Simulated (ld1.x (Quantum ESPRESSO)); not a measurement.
**Cd, TM semilocal: a sweep of the radius of the model core**

One potential is built and tested. Then the radius of the model core is changed, to learn what it costs or gains.

The numbers are computed with ld1.x (Quantum ESPRESSO) 7.5 (PBE, scalar-relativistic, spin-unpolarised reference atom).

1 further run of the same task is left out (it didn't finish).

### 1 Settings

Typed settings, in words:

* element: cadmium (Cd, Z = 48)
* type: norm-conserving Troullier–Martins (semilocal form)
* frozen core: [Ar] 3d10
* valence charge: 20
* reference configuration: 4s2 4p6 4d10 5s1.75 5p0.25
* partial waves: 4s (bound): rc 0.85 bohr; 4p (bound): rc 1.50 bohr; 4d (bound): rc 1.80 bohr
* occupied shells without a wave: 5p, 5s
* local potential: the d channel
* core correction: not asked for

An earlier all-electron run gives the scale for the radii.

All-electron outer shells of the reference configuration (PBE, scalar-relativistic, ld1.x):

```json
{"shell": "3p", "level (eV)": "-601.80", "outermost node (bohr)": "0.14", "outermost maximum (bohr)": "0.32"}
{"shell": "3d", "level (eV)": "-394.17", "outermost node (bohr)": "–", "outermost maximum (bohr)": "0.27"}
{"shell": "4s", "level (eV)": "-106.46", "outermost node (bohr)": "0.43", "outermost maximum (bohr)": "0.79"}
{"shell": "4p", "level (eV)": "-67.51", "outermost node (bohr)": "0.43", "outermost maximum (bohr)": "0.84"}
{"shell": "4d", "level (eV)": "-12.26", "outermost node (bohr)": "0.42", "outermost maximum (bohr)": "0.98"}
{"shell": "5s", "level (eV)": "-6.02", "outermost node (bohr)": "1.06", "outermost maximum (bohr)": "2.32"}
{"shell": "5p", "level (eV)": "-1.45", "outermost node (bohr)": "1.20", "outermost maximum (bohr)": "3.29"}
```

### 2 The first potential

Cd.in

```
 &input
   title='Cd', zed=48., rel=1, dft='PBE', iswitch=3,
   config='[Kr] 4d10 5s1.75 5p0.25',
   nld=3, rlderiv=1.95, eminld=-10.0, emaxld=5.0, deld=0.04
 /
 &inputp
   pseudotype=1, tm=.true., lloc=2,
   nlcc=.false.,
   file_pseudopw='Cd.pp', file_wfcaegen='ae.wfc', file_wfcncgen='nc.wfc'
 /
3
4S  1  0   2.00   0.00  0.85  0.85  0.0
4P  2  1   6.00   0.00  1.50  1.50  0.0
4D  3  2  10.00   0.00  1.80  1.80  0.0
 &test
   configts(1)='4s2 4p6 4d10 5s1.75 5p0.25'
 /
```

Command:

```sh
ld1.x < Cd.in > Cd.out
```

Output in Cd.out (without the banner and most projector matrices):

```text
     Program LD1 v.7.5
     --------------------------- All-electron run ----------------------------

     Cd
     scalar relativistic calculation

     atomic number is 48.00
     dft =PBE   lsd =0 sic =0 latt =0  beta=0.20 tr2=1.0E-14
     Exchange-correlation= PBE
                           (   1   4   3   4   0   0   0)
     mesh =1239 r(mesh) =  99.86297 a.u. xmin = -7.00 dx = 0.01250
     1 Ry =  13.60569312 eV, c = 137.03599908

     n l     nl                  e(Ry)          e(Ha)          e(eV)
     1 0     1S 1( 2.00)     -1949.6478      -974.8239    -26526.3090
     2 0     2S 1( 2.00)      -289.4800      -144.7400     -3938.5761
     2 1     2P 1( 6.00)      -259.7465      -129.8732     -3534.0307
     3 0     3S 1( 2.00)       -53.9846       -26.9923      -734.4983
     3 1     3P 1( 6.00)       -44.2314       -22.1157      -601.7992
     4 0     4S 1( 2.00)        -7.8244        -3.9122      -106.4569
     4 1     4P 1( 6.00)        -4.9618        -2.4809       -67.5087
     3 2     3D 1(10.00)       -28.9706       -14.4853      -394.1651
     4 2     4D 1(10.00)        -0.9012        -0.4506       -12.2609
     5 0     5S 1( 1.75)        -0.4421        -0.2210        -6.0150
     5 1     5P 1( 0.25)        -0.1064        -0.0532        -1.4473

     final scf error:  6.1E-15 reached in  27 iterations

     Etot =  -11189.230616 Ry,   -5594.615308 Ha, -152237.238040 eV

     Ekin =   11643.399113 Ry,    5821.699556 Ha,  158416.515240 eV
     Encl =  -27052.252067 Ry,  -13526.126033 Ha, -368064.639904 eV
     Eh   =    4528.186564 Ry,    2264.093282 Ha,   61609.116800 eV
     Exc  =    -308.564227 Ry,    -154.282113 Ha,   -4198.230176 eV

     normalization and overlap integrals

     s(1S/1S) =  1.000000  <r> =   0.0304  <r2> =    0.0012  r(max) =   0.0196
     s(2S/2S) =  1.000000  <r> =   0.1317  <r2> =    0.0204  r(max) =   0.1112
     s(2P/2P) =  1.000000  <r> =   0.1149  <r2> =    0.0161  r(max) =   0.0888
     s(3S/3S) =  1.000000  <r> =   0.3583  <r2> =    0.1468  r(max) =   0.3259
     s(3P/3P) =  1.000000  <r> =   0.3571  <r2> =    0.1480  r(max) =   0.3178
     s(4S/4S) =  1.000000  <r> =   0.8791  <r2> =    0.8757  r(max) =   0.7916
     s(4P/4P) =  1.000000  <r> =   0.9602  <r2> =    1.0567  r(max) =   0.8427
     s(3D/3D) =  1.000000  <r> =   0.3347  <r2> =    0.1333  r(max) =   0.2668
     s(4D/4D) =  1.000000  <r> =   1.2869  <r2> =    2.0221  r(max) =   0.9790
     s(5S/5S) =  1.000000  <r> =   2.8747  <r2> =    9.5834  r(max) =   2.3194
     s(5P/5P) =  1.000000  <r> =   4.5144  <r2> =   24.7061  r(max) =   3.2914

     ------------------------ End of All-electron run ------------------------

     --------------------- Generating NC pseudopotential ---------------------

      Generating local pot.: lloc=2, matching radius rcloc =   1.8000

      Wfc   4S  rcut= 0.843  Using Troullier-Martins method

      Wfc   4P  rcut= 1.498  Using Troullier-Martins method

     ------------------- End of pseudopotential generation -------------------

     [... the all-electron block is printed once more ...]


     Computing logarithmic derivative in   1.95926
     Computing logarithmic derivative in   1.95926
     Computing the partial wave expansion
     R is outside the sphere for l=    0 j= 0.00
     R is outside the sphere for l=    1 j= 0.00
       no projector for channel:   2

     ---------------------- Testing the pseudopotential ----------------------

     Cd
     scalar relativistic calculation

     atomic number is 48.00   valence charge is 20.00
     dft =PBE   lsd =0 sic =0 latt =0  beta=0.20 tr2=1.0E-14
     mesh =1239 r(mesh) =  99.86297 xmin = -7.00 dx = 0.01250

     n l     nl             e AE (Ry)        e PS (Ry)    De AE-PS (Ry)
     1 0     4S   1( 2.00)       -7.82444       -7.82469        0.00025
     2 1     4P   1( 6.00)       -4.96179       -4.96180        0.00000
     3 2     4D   1(10.00)       -0.90116       -0.90117        0.00000
     2 0     5S   1( 1.75)       -0.44209       -0.44960        0.00751  !
     3 1     5P   1( 0.25)       -0.10637       -0.11441        0.00804  !

     eps = 5.9E-15  iter = 25

     Etot =  -11189.230616 Ry,   -5594.615308 Ha, -152237.238040 eV
     Etotps =  -334.334329 Ry,    -167.167165 Ha,   -4548.850285 eV

     Ekin =     121.929370 Ry,      60.964685 Ha,    1658.933591 eV
     Encl =    -729.232141 Ry,    -364.616071 Ha,   -9921.708732 eV
     Ehrt =     288.281696 Ry,     144.140848 Ha,    3922.272283 eV
     Ecxc =     -30.353550 Ry,     -15.176775 Ha,    -412.981085 eV
     Epseu=      15.040296 Ry,       7.520148 Ha,     204.633659 eV

     ---------------------- End of pseudopotential test ----------------------
```

It took 1.9 s on 1 thread, shared host. (Generation and the later configuration tests together.)

Partial waves on a coarse radial grid (AE all-electron, PS pseudo):

```
r (bohr)    4p AE   4p PS
   0.090   0.3510  0.0322
   0.180  -0.3565  0.1251
   0.270  -0.6356  0.2678
   0.360  -0.3685  0.4435
   0.450   0.1087  0.6314
   0.540   0.5606  0.8098
   0.630   0.8911  0.9586
   0.720   1.0854  1.0630
   0.810   1.1639  1.1151
   0.900   1.1577  1.1151
   0.990   1.0968  1.0703
   1.080   1.0050  0.9924
   1.170   0.8993  0.8948
   1.260   0.7908  0.7898
   1.350   0.6863  0.6862
   1.440   0.5897  0.5897
   1.530   0.5029  0.5029
   1.620   0.4261  0.4261
   1.710   0.3594  0.3594
   1.800   0.3019  0.3019
   1.890   0.2527  0.2527
   1.980   0.2111  0.2111
   2.070   0.1758  0.1758
   2.160   0.1462  0.1462
   2.250   0.1214  0.1214
   2.340   0.1007  0.1007
```

### 3 Configuration tests

Cd.test.in

```
 &input
   title='Cd', zed=48., rel=1, dft='PBE', iswitch=2,
   config='[Kr] 4d10 5s1.75 5p0.25'
 /
 &test
   file_pseudo='Cd.pp', nconf=8,
   configts(1)='4s2 4p6 4d10 5s1.75 5p0.25',
   configts(2)='4s2 4p6 4d10 5s2 5p0',
   configts(3)='4s2 4p6 4d10 5s1 5p0',
   configts(4)='4s2 4p6 4d10 5s0 5p0',
   configts(5)='4s2 4p6 4d9 5s0 5p0',
   configts(6)='4s2 4p6 4d8 5s0 5p0',
   configts(7)='4s2 4p6 4d9 5s2 5p0',
   configts(8)='4s2 4p6 4d10 5s1.5 5p0'
 /
```

Command:

```sh
ld1.x < Cd.test.in > Cd.test.out
```

Cd.test.out, the pseudopotential blocks:

```text
     ---------------------- Testing the pseudopotential ----------------------

     Cd
     scalar relativistic calculation

     atomic number is 48.00   valence charge is 20.00
     dft =PBE   lsd =0 sic =0 latt =0  beta=0.20 tr2=1.0E-14
     mesh =1239 r(mesh) =  99.86297 xmin = -7.00 dx = 0.01250

     n l     nl             e AE (Ry)        e PS (Ry)    De AE-PS (Ry)
     1 0     4S   1( 2.00)       -7.82444       -7.82469        0.00025
     2 1     4P   1( 6.00)       -4.96179       -4.96180        0.00000
     3 2     4D   1(10.00)       -0.90116       -0.90117        0.00000
     2 0     5S   1( 1.75)       -0.44209       -0.44960        0.00751  !
     3 1     5P   1( 0.25)       -0.10637       -0.11441        0.00804  !

     eps = 8.3E-15  iter = 19

     Etot =  -11189.230616 Ry,   -5594.615308 Ha, -152237.238040 eV
     Etotps =  -334.334330 Ry,    -167.167165 Ha,   -4548.850294 eV

     Ekin =     121.929369 Ry,      60.964685 Ha,    1658.933582 eV
     Encl =    -729.232142 Ry,    -364.616071 Ha,   -9921.708735 eV
     Ehrt =     288.281696 Ry,     144.140848 Ha,    3922.272286 eV
     Ecxc =     -30.353550 Ry,     -15.176775 Ha,    -412.981085 eV
     Epseu=      15.040296 Ry,       7.520148 Ha,     204.633658 eV

     ---------------------- End of pseudopotential test ----------------------

     ---------------------- Testing the pseudopotential ----------------------

     Cd
     [...]
     n l     nl             e AE (Ry)        e PS (Ry)    De AE-PS (Ry)
     1 0     4S   1( 2.00)       -7.78479       -7.78718        0.00239
     2 1     4P   1( 6.00)       -4.92199       -4.92417        0.00218
     3 2     4D   1(10.00)       -0.86235       -0.86449        0.00214
     2 0     5S   1( 2.00)       -0.41595       -0.42488        0.00893  !
     3 1     5P   1( 0.00)       -0.08698       -0.09577        0.00879  !

     eps = 7.0E-15  iter = 19

     Etot =  -11189.313619 Ry,   -5594.656809 Ha, -152238.367353 eV
     Etotps =  -334.417312 Ry,    -167.208656 Ha,   -4549.979325 eV
     dEtot_ae =      -0.083003 Ry
     dEtot_ps =      -0.082982 Ry,   Delta E=      -0.000021 Ry

     [...]
     ---------------------- End of pseudopotential test ----------------------

     ---------------------- Testing the pseudopotential ----------------------

     Cd
     [...]
     n l     nl             e AE (Ry)        e PS (Ry)    De AE-PS (Ry)
     1 0     4S   1( 2.00)       -8.43427       -8.44282        0.00855  !
     2 1     4P   1( 6.00)       -5.57265       -5.58069        0.00804  !
     3 2     4D   1(10.00)       -1.50745       -1.51484        0.00738  !
     2 0     5S   1( 1.00)       -0.95974       -0.97367        0.01393  !
     3 1     5P   1( 0.00)       -0.54202       -0.56120        0.01918  !

     eps = 3.2E-15  iter = 23

     Etot =  -11188.632128 Ry,   -5594.316064 Ha, -152229.095197 eV
     Etotps =  -333.724279 Ry,    -166.862139 Ha,   -4540.550125 eV
     dEtot_ae =       0.598488 Ry
     dEtot_ps =       0.610051 Ry,   Delta E=      -0.011563 Ry

     [...]
     ---------------------- End of pseudopotential test ----------------------

     ---------------------- Testing the pseudopotential ----------------------

     Cd
     [...]
     n l     nl             e AE (Ry)        e PS (Ry)    De AE-PS (Ry)
     1 0     4S   1( 2.00)       -9.17447       -9.19022        0.01575  !
     2 1     4P   1( 6.00)       -6.31349       -6.32826        0.01477  !
     3 2     4D   1(10.00)       -2.23756       -2.25067        0.01311  !
     2 0     5S   1( 0.00)       -1.56658       -1.58596        0.01938  !
     3 1     5P   1( 0.00)       -1.07267       -1.10357        0.03090  !

     eps = 4.7E-15  iter = 23

     Etot =  -11187.373385 Ry,   -5593.686692 Ha, -152211.969123 eV
     Etotps =  -332.448742 Ry,    -166.224371 Ha,   -4523.195560 eV
     dEtot_ae =       1.857231 Ry
     dEtot_ps =       1.885588 Ry,   Delta E=      -0.028357 Ry

     [...]
     ---------------------- End of pseudopotential test ----------------------

     ---------------------- Testing the pseudopotential ----------------------

     Cd
     [...]
     n l     nl             e AE (Ry)        e PS (Ry)    De AE-PS (Ry)
     1 0     4S   1( 2.00)      -10.39555      -10.41338        0.01782  !
     2 1     4P   1( 6.00)       -7.51668       -7.53454        0.01786  !
     3 2     4D   1( 9.00)       -3.36791       -3.38277        0.01486  !
     2 0     5S   1( 0.00)       -2.37125       -2.39732        0.02608  !
     3 1     5P   1( 0.00)       -1.77919       -1.82909        0.04991  !

     eps = 5.4E-15  iter = 25

     Etot =  -11184.579779 Ry,   -5592.289889 Ha, -152173.960183 eV
     Etotps =  -329.640623 Ry,    -164.820312 Ha,   -4484.989159 eV
     dEtot_ae =       4.650837 Ry
     dEtot_ps =       4.693707 Ry,   Delta E=      -0.042870 Ry

     [...]
     ---------------------- End of pseudopotential test ----------------------

     ---------------------- Testing the pseudopotential ----------------------

     Cd
     [...]
     n l     nl             e AE (Ry)        e PS (Ry)    De AE-PS (Ry)
     1 0     4S   1( 2.00)      -11.72217      -11.73948        0.01731  !
     2 1     4P   1( 6.00)       -8.82086       -8.84012        0.01926  !
     3 2     4D   1( 8.00)       -4.59522       -4.60919        0.01398  !
     2 0     5S   1( 0.00)       -3.24650       -3.28025        0.03375  !
     3 1     5P   1( 0.00)       -2.56540       -2.63950        0.07410  !

     eps = 2.6E-15  iter = 25

     Etot =  -11180.606266 Ry,   -5590.303133 Ha, -152119.897787 eV
     Etotps =  -325.651815 Ry,    -162.825908 Ha,   -4430.718666 eV
     dEtot_ae =       8.624350 Ry
     dEtot_ps =       8.682515 Ry,   Delta E=      -0.058165 Ry

     [...]
     ---------------------- End of pseudopotential test ----------------------

     ---------------------- Testing the pseudopotential ----------------------

     Cd
     [...]
     n l     nl             e AE (Ry)        e PS (Ry)    De AE-PS (Ry)
     1 0     4S   1( 2.00)       -8.80570       -8.80791        0.00221
     2 1     4P   1( 6.00)       -5.92836       -5.93138        0.00302
     3 2     4D   1( 9.00)       -1.80616       -1.80877        0.00261
     2 0     5S   1( 2.00)       -1.07221       -1.08633        0.01412  !
     3 1     5P   1( 0.00)       -0.61331       -0.63667        0.02335  !

     eps = 1.2E-15  iter = 18

     Etot =  -11187.992505 Ry,   -5593.996252 Ha, -152220.392685 eV
     Etotps =  -333.093472 Ry,    -166.546736 Ha,   -4531.967567 eV
     dEtot_ae =       1.238111 Ry
     dEtot_ps =       1.240858 Ry,   Delta E=      -0.002747 Ry

     [...]
     ---------------------- End of pseudopotential test ----------------------

     ---------------------- Testing the pseudopotential ----------------------

     Cd
     [...]
     n l     nl             e AE (Ry)        e PS (Ry)    De AE-PS (Ry)
     1 0     4S   1( 2.00)       -8.09653       -8.10192        0.00539  !
     2 1     4P   1( 6.00)       -5.23434       -5.23939        0.00505  !
     3 2     4D   1(10.00)       -1.17254       -1.17728        0.00474
     2 0     5S   1( 1.50)       -0.67852       -0.68993        0.01141  !
     3 1     5P   1( 0.00)       -0.30181       -0.31579        0.01398  !

     eps = 9.0E-15  iter = 18

     Etot =  -11189.040914 Ry,   -5594.520457 Ha, -152234.657017 eV
     Etotps =  -334.139470 Ry,    -167.069735 Ha,   -4546.199083 eV
     dEtot_ae =       0.189702 Ry
     dEtot_ps =       0.194860 Ry,   Delta E=      -0.005159 Ry

     [...]
     ---------------------- End of pseudopotential test ----------------------
```

Excitation and ionisation energies from 4s2 4p6 4d10 5s1.75 5p0.25, with the error of the potential.

| valence configuration | charge | ΔE all-electron (eV) | error AE − PS (meV) |
| --- | --- | --- | --- |
| 4s2 4p6 4d10 5s2 5p0 | 0 | -1.129 | -0.3 |
| 4s2 4p6 4d10 5s1 5p0 | +1 | 8.143 | -157 |
| 4s2 4p6 4d10 5s0 5p0 | +2 | 25.269 | -386 |
| 4s2 4p6 4d9 5s0 5p0 | +3 | 63.278 | -583 |
| 4s2 4p6 4d8 5s0 5p0 | +4 | 117.340 | -791 |
| 4s2 4p6 4d9 5s2 5p0 | +1 | 16.845 | -37 |
| 4s2 4p6 4d10 5s1.5 5p0 | +0.5 | 2.581 | -70 |

### 4 Logarithmic derivatives

Taken from the files of the generation run. The phase is arctan(r·u′/u) with u = r·R, unwrapped, with energies in Ry. A pole is an energy at which the radial function vanishes at the test radius. The pseudo phase is shifted by a multiple of π to meet the all-electron one at the reference energy. Levels narrower than the energy grid can be missing from the poles. The last column is the largest difference on the grid between −1 and +1 Ry.

```tsv
channel	radius (bohr)	reference (Ry)	poles AE	poles PS	window around the reference with phases within 0.05 rad (Ry)	largest difference near zero (rad)
s	1.96	-7.82	-7.73	-7.73	below 0.0	0.060
p	1.96	-4.96	-4.75	-4.75	below 0.2	0.120
d	1.96	-0.90	-0.16	-0.16	below 3.3	0.005
```

Phases (rad) along the scan:

| E (Ry) | p AE | p PS | d AE | d PS |
| --- | --- | --- | --- | --- |
| -10.00 | 1.394 | 1.394 | 1.408 | 1.408 |
| -9.52 | 1.388 | 1.388 | 1.403 | 1.404 |
| -9.04 | 1.381 | 1.381 | 1.399 | 1.399 |
| -8.56 | 1.373 | 1.373 | 1.394 | 1.394 |
| -8.08 | 1.364 | 1.364 | 1.388 | 1.389 |
| -7.60 | 1.353 | 1.353 | 1.382 | 1.382 |
| -7.12 | 1.338 | 1.338 | 1.375 | 1.376 |
| -6.64 | 1.317 | 1.317 | 1.367 | 1.368 |
| -6.16 | 1.282 | 1.281 | 1.359 | 1.359 |
| -5.68 | 1.197 | 1.196 | 1.349 | 1.349 |
| -5.20 | 0.382 | 0.376 | 1.337 | 1.337 |
| -4.72 | -1.587 | -1.587 | 1.323 | 1.323 |
| -4.24 | -1.710 | -1.712 | 1.305 | 1.306 |
| -3.76 | -1.759 | -1.760 | 1.282 | 1.283 |
| -3.28 | -1.791 | -1.793 | 1.251 | 1.252 |
| -2.80 | -1.820 | -1.823 | 1.205 | 1.207 |
| -2.32 | -1.849 | -1.854 | 1.125 | 1.128 |
| -1.84 | -1.882 | -1.889 | 0.950 | 0.953 |
| -1.36 | -1.921 | -1.931 | 0.292 | 0.297 |
| -0.88 | -1.971 | -1.986 | -1.103 | -1.103 |
| -0.40 | -2.038 | -2.063 | -1.492 | -1.490 |
| 0.08 | -2.133 | -2.178 | -1.628 | -1.625 |
| 0.56 | -2.281 | -2.366 | -1.705 | -1.700 |
| 1.04 | -2.525 | -2.695 | -1.763 | -1.757 |
| 1.52 | -2.933 | -3.224 | -1.818 | -1.808 |
| 2.00 | -3.470 | -3.767 | -1.876 | -1.862 |
| 2.48 | -3.908 | -4.115 | -1.948 | -1.926 |
| 2.96 | -4.175 | -4.313 | -2.044 | -2.010 |
| 3.44 | -4.334 | -4.433 | -2.190 | -2.130 |
| 3.92 | -4.436 | -4.513 | -2.435 | -2.320 |
| 4.40 | -4.507 | -4.570 | -2.864 | -2.648 |
| 4.88 | -4.558 | -4.614 | -3.451 | -3.166 |

### 5 Cutoff and ghost test in a Bessel basis

A separate test, outside the generator: the pseudo-atom's Hamiltonian at the reference potential is diagonalised in spherical Bessel functions j_l(qr) that vanish at 20 bohr, with q² up to the cutoff.

All-electron valence levels (Ry): 4s -7.8244, 5s -0.4421, 4p -4.9618, 5p -0.1064, 4d -0.9012. The lowest levels of each channel (Ry) by cutoff; the last column sums, over occupied levels, occupation times the distance from the level at 400 Ry. A positive value at high cutoff is not a bound level.

```csv
cutoff (Ry),s #1,s #2,p #1,p #2,d #1,Σ f·Δε (mRy)
8,-6.2106,-0.3068,-2.6578,-0.0388,0.0418,26750.3
18,-6.4181,-0.3290,-4.5401,-0.0875,-0.2016,12556.5
35,-7.3111,-0.3935,-4.9565,-0.1132,-0.7664,2504.6
55,-7.7347,-0.4396,-4.9604,-0.1143,-0.8971,246.4
90,-7.7648,-0.4446,-4.9618,-0.1144,-0.9010,129.8
140,-7.8165,-0.4486,-4.9618,-0.1144,-0.9012,18.0
160,-7.8213,-0.4492,-4.9618,-0.1144,-0.9012,7.1
230,-7.8230,-0.4495,-4.9618,-0.1144,-0.9012,3.5
300,-7.8245,-0.4496,-4.9618,-0.1144,-0.9012,0.2
400,-7.8246,-0.4496,-4.9618,-0.1144,-0.9012,0.0
```

The sum stays within 10 mRy from 160 Ry and within 1 mRy from 300 Ry. The sum leaves out empty levels, which can need more. Ghost test: no level below the all-electron spectrum of its channel (s, p, d tested).

(Continued in part 2 of 2.)
